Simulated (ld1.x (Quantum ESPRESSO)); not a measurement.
# Strontium: generating and testing a PAW potential

Do these settings give a usable potential? It is generated, then checked for transferability, scattering, ghosts and hardness.

Program: ld1.x (Quantum ESPRESSO) 7.5. Reference atom: PBE, scalar-relativistic, spherical and spin-unpolarised. All values are calculated.

## Step 1: Settings

Typed settings, in words:

| Property | Result |
| --- | --- |
| element | strontium (Sr, Z = 38) |
| type | PAW |
| frozen core | [Ar] 3d10 |
| valence charge | 10 |
| reference configuration | 4s2 4p6 4d0 5s2 5p0 |
| partial waves | 4s (bound): rcut 1.75, rcutus 1.85 bohr; 5s (bound): rcut 1.75, rcutus 1.85 bohr; 4p (bound): rcut 2.30, rcutus 2.75 bohr; 5p (bound, empty): rcut 2.30, rcutus 2.75 bohr; 4d (bound, empty): rcut 2.55, rcutus 3.10 bohr; 4d channel at 2.05 Ry: rcut 2.55, rcutus 3.10 bohr |
| local potential | all-electron potential smoothed inside 2.90 bohr (lloc = -1) |
| core correction | Bessel-smoothed model core inside 1.20 bohr |
| augmentation charge | GAUSS, radius 1.75 bohr |

An earlier all-electron run gives the scale for the radii.

All-electron outer shells of the reference configuration (PBE, scalar-relativistic, ld1.x):

```tsv
shell	level (eV)	outermost node (bohr)	outermost maximum (bohr)
3p	-256.15	0.19	0.43
3d	-128.02	–	0.38
4s	-40.90	0.59	1.19
4p	-22.82	0.61	1.33
5s	-3.53	1.65	3.72
5p	-1.28	1.96	4.83
4d	-1.28	0.65	2.12
```

## Step 2: Generating the potential

Input file Sr.in:

```
 &input
   title='Sr', zed=38., rel=1, dft='PBE', iswitch=3,
   config='[Kr] 4d0 5s2 5p0',
   nld=3, rlderiv=3.35, eminld=-5.0, emaxld=5.0, deld=0.02
 /
 &inputp
   pseudotype=3, lpaw=.true., tm=.true., lloc=-1, rcloc=2.90,
   nlcc=.true., new_core_ps=.true., rcore=1.20,
   which_augfun='GAUSS', rmatch_augfun=1.75,
   file_pseudopw='Sr.UPF', file_wfcaegen='ae.wfc', file_wfcncgen='nc.wfc', file_beta='beta', file_chi='chi', file_wfcusgen='us.wfc'
 /
6
4S  1  0   2.00   0.00  1.75  1.85  0.0
5S  2  0   2.00   0.00  1.75  1.85  0.0
4P  2  1   6.00   0.00  2.30  2.75  0.0
5P  3  1   0.00   0.00  2.30  2.75  0.0
4D  3  2   0.00   0.00  2.55  3.10  0.0
4D  3  2   0.00   2.05  2.55  3.10  0.0
 &test
   configts(1)='4s2 4p6 4d0 5s2 5p0'
 /
```

The run is started by

```
$ ld1.x < Sr.in > Sr.out
```

The output, Sr.out (without the banner and most projector matrices):

```text
     Program LD1 v.7.5
     --------------------------- All-electron run ----------------------------

     Sr
     scalar relativistic calculation

     atomic number is 38.00
     dft =PBE   lsd =0 sic =0 latt =0  beta=0.20 tr2=1.0E-14
     Exchange-correlation= PBE
                           (   1   4   3   4   0   0   0)
     mesh =1221 r(mesh) = 100.72700 a.u. xmin = -7.00 dx = 0.01250
     1 Ry =  13.60569312 eV, c = 137.03599908

     n l     nl                  e(Ry)          e(Ha)          e(eV)
     1 0     1S 1( 2.00)     -1171.3786      -585.6893    -15937.4181
     2 0     2S 1( 2.00)      -158.6122       -79.3061     -2158.0285
     2 1     2P 1( 6.00)      -140.9331       -70.4665     -1917.4921
     3 0     3S 1( 2.00)       -24.5324       -12.2662      -333.7798
     3 1     3P 1( 6.00)       -18.8270        -9.4135      -256.1538
     4 0     4S 1( 2.00)        -3.0061        -1.5030       -40.9001
     4 1     4P 1( 6.00)        -1.6774        -0.8387       -22.8219
     3 2     3D 1(10.00)        -9.4090        -4.7045      -128.0157
     4 2     4D 1( 0.00)        -0.0942        -0.0471        -1.2814
     5 0     5S 1( 2.00)        -0.2592        -0.1296        -3.5260
     5 1     5P 1( 0.00)        -0.0944        -0.0472        -1.2843

     final scf error:  6.2E-15 reached in  32 iterations

     Etot =   -6358.990249 Ry,   -3179.495124 Ha,  -86518.469900 eV

     Ekin =    6521.055645 Ry,    3260.527822 Ha,   88723.481941 eV
     Encl =  -15314.343636 Ry,   -7657.171818 Ha, -208362.259894 eV
     Eh   =    2644.142363 Ry,    1322.071181 Ha,   35975.389561 eV
     Exc  =    -209.844620 Ry,    -104.922310 Ha,   -2855.081508 eV

     normalization and overlap integrals

     s(1S/1S) =  1.000000  <r> =   0.0392  <r2> =    0.0021  r(max) =   0.0257
     s(2S/2S) =  1.000000  <r> =   0.1725  <r2> =    0.0351  r(max) =   0.1459
     s(2P/2P) =  1.000000  <r> =   0.1504  <r2> =    0.0277  r(max) =   0.1165
     s(3S/3S) =  1.000000  <r> =   0.4920  <r2> =    0.2779  r(max) =   0.4382
     s(3P/3P) =  1.000000  <r> =   0.4985  <r2> =    0.2901  r(max) =   0.4328
     s(4S/4S) =  1.000000  <r> =   1.3570  <r2> =    2.0936  r(max) =   1.1911
     s(4P/4P) =  1.000000  <r> =   1.5674  <r2> =    2.8342  r(max) =   1.3330
     s(3D/3D) =  1.000000  <r> =   0.4983  <r2> =    0.3028  r(max) =   0.3772
     s(4D/4D) =  1.000000  <r> =   3.5366  <r2> =   16.3130  r(max) =   2.1168
     s(5S/5S) =  1.000000  <r> =   4.3329  <r2> =   21.4037  r(max) =   3.7151
     s(5P/5P) =  1.000000  <r> =   5.9219  <r2> =   40.4549  r(max) =   4.8303

     ------------------------ End of All-electron run ------------------------

     --------------------- Generating PAW atomic setup --------------------

      Generating local potential from pseudized AE potential:
      Matching radius rcloc =   2.9000

      Local pseudo, rcloc= 2.893 Estimated cut-off energy=     2.95 Ry

      Computing core charge for nlcc:

       r > 1.21 : true rho core
      Core charge pseudized with two Bessel functions
      Integrated core pseudo-charge :   4.70
      Wfc-us  4S rcutus= 1.845  Estimated cut-off energy=    15.29 Ry
      Wfc-us  5S rcutus= 1.845  Estimated cut-off energy=    28.21 Ry
      Wfc-us  4P rcutus= 2.752  Estimated cut-off energy=    11.36 Ry
      Wfc-us  5P rcutus= 2.752  Estimated cut-off energy=    21.37 Ry
      Wfc-us  4D rcutus= 3.119  Estimated cut-off energy=    11.60 Ry
      Wfc-us  4D rcutus= 3.119  Estimated cut-off energy=    11.00 Ry

     Required augmentation: GAUSS   radius:    1.750000
     Message from routine us2paw:
     GAUSS augmentation functions are ususally harder than BESSEL; use BESSEL instead unless you have discontinuity in local potential

     Estimated PAW energy = -260.130978 Ryd

     The PAW screened D coefficients
     1.08006     0.34805     0.00000     0.00000     0.00000     0.00000
     0.34805     0.09585     0.00000     0.00000     0.00000     0.00000
     0.00000     0.00000    -1.08154     0.01582     0.00000     0.00000
     0.00000     0.00000     0.01582    -0.18029     0.00000     0.00000
     0.00000     0.00000     0.00000     0.00000    -0.12286     0.00223
     0.00000     0.00000     0.00000     0.00000     0.00223     0.31962

     The PAW descreened D coefficients (US)
    -0.93517    -0.28742     0.00000     0.00000     0.00000     0.00000
    -0.28742    -0.10778     0.00000     0.00000     0.00000     0.00000
     0.00000     0.00000     1.29746    -0.67214     0.00000     0.00000
     0.00000     0.00000    -0.67214    -0.98401     0.00000     0.00000
     0.00000     0.00000     0.00000     0.00000     0.69278     1.12054
     0.00000     0.00000     0.00000     0.00000     1.12054     1.22424

     ------------------- End of pseudopotential generation -------------------

     [... the all-electron block is printed once more ...]


     Computing logarithmic derivative in   3.34071
     Computing logarithmic derivative in   3.34071
     Computing the partial wave expansion
     R is outside the sphere for l=    0 j= 0.00
     R is outside the sphere for l=    0 j= 0.00
     R is outside the sphere for l=    1 j= 0.00
     R is outside the sphere for l=    1 j= 0.00
     R is outside the sphere for l=    2 j= 0.00
     R is outside the sphere for l=    2 j= 0.00

     ---------------------- Testing the pseudopotential ----------------------

     Sr
     scalar relativistic calculation

     atomic number is 38.00   valence charge is 10.00
     dft = SLA  PW   PBX  PBC   lsd =0 sic =0 latt =0  beta=0.20 tr2=1.0E-14
     mesh =1221 r(mesh) = 100.72700 xmin = -7.00 dx = 0.01250

     n l     nl             e AE (Ry)        e PS (Ry)    De AE-PS (Ry)
     1 0     4S   1( 2.00)       -3.00610       -3.00606       -0.00004
     2 1     4P   1( 6.00)       -1.67738       -1.67735       -0.00003
     3 2     4D   1( 0.00)       -0.09418       -0.09417       -0.00001
     2 0     5S   1( 2.00)       -0.25916       -0.25915       -0.00001
     3 1     5P   1( 0.00)       -0.09440       -0.09439       -0.00000

     eps = 9.4E-16  iter =  6

     Etot =   -6358.990249 Ry,   -3179.495124 Ha,  -86518.469900 eV
     Etotps =  -260.130975 Ry,    -130.065488 Ha,   -3539.262218 eV

     Ekin =      93.482428 Ry,      46.741214 Ha,    1271.893227 eV
     Encl =    -191.222618 Ry,     -95.611309 Ha,   -2601.716259 eV
     Ehrt =      47.453955 Ry,      23.726978 Ha,     645.643952 eV
     Ecxc =    -209.844740 Ry,    -104.922370 Ha,   -2855.083139 eV
     (Ecc =      -8.336448 Ry,      -4.168224 Ha,    -113.423152 eV)

     ---------------------- End of pseudopotential test ----------------------
```

It took 4.2 s on 1 thread, shared host. This counts the later configuration tests of the new file too.

Partial waves on a coarse radial grid (AE all-electron, PS pseudo):

| r (bohr) | 4s AE | 4s PS | 5s AE | 5s PS |
| --- | --- | --- | --- | --- |
| 0.155 | 0.2362 | 0.3112 | -0.0672 | -0.1110 |
| 0.310 | -0.4467 | 0.5972 | 0.1286 | -0.2094 |
| 0.465 | -0.3837 | 0.8360 | 0.1026 | -0.2845 |
| 0.620 | 0.0868 | 1.0121 | -0.0397 | -0.3296 |
| 0.775 | 0.5366 | 1.1178 | -0.1660 | -0.3422 |
| 0.930 | 0.8285 | 1.1542 | -0.2326 | -0.3241 |
| 1.085 | 0.9638 | 1.1296 | -0.2402 | -0.2800 |
| 1.240 | 0.9825 | 1.0581 | -0.2029 | -0.2163 |
| 1.395 | 0.9271 | 0.9563 | -0.1368 | -0.1396 |
| 1.550 | 0.8321 | 0.8402 | -0.0557 | -0.0557 |
| 1.705 | 0.7215 | 0.7224 | 0.0303 | 0.0304 |
| 1.860 | 0.6104 | 0.6104 | 0.1146 | 0.1146 |
| 2.015 | 0.5070 | 0.5070 | 0.1930 | 0.1930 |
| 2.170 | 0.4153 | 0.4153 | 0.2634 | 0.2634 |
| 2.325 | 0.3367 | 0.3367 | 0.3246 | 0.3246 |
| 2.480 | 0.2707 | 0.2707 | 0.3768 | 0.3768 |
| 2.635 | 0.2162 | 0.2162 | 0.4202 | 0.4202 |
| 2.790 | 0.1717 | 0.1717 | 0.4555 | 0.4555 |
| 2.945 | 0.1359 | 0.1359 | 0.4835 | 0.4835 |
| 3.100 | 0.1072 | 0.1072 | 0.5049 | 0.5049 |
| 3.255 | 0.0844 | 0.0844 | 0.5205 | 0.5205 |
| 3.410 | 0.0662 | 0.0662 | 0.5309 | 0.5309 |
| 3.565 | 0.0519 | 0.0519 | 0.5366 | 0.5366 |
| 3.720 | 0.0406 | 0.0406 | 0.5381 | 0.5381 |
| 3.875 | 0.0317 | 0.0317 | 0.5358 | 0.5358 |
| 4.030 | 0.0248 | 0.0248 | 0.5302 | 0.5302 |

(Part 1 of 2 ends here.)
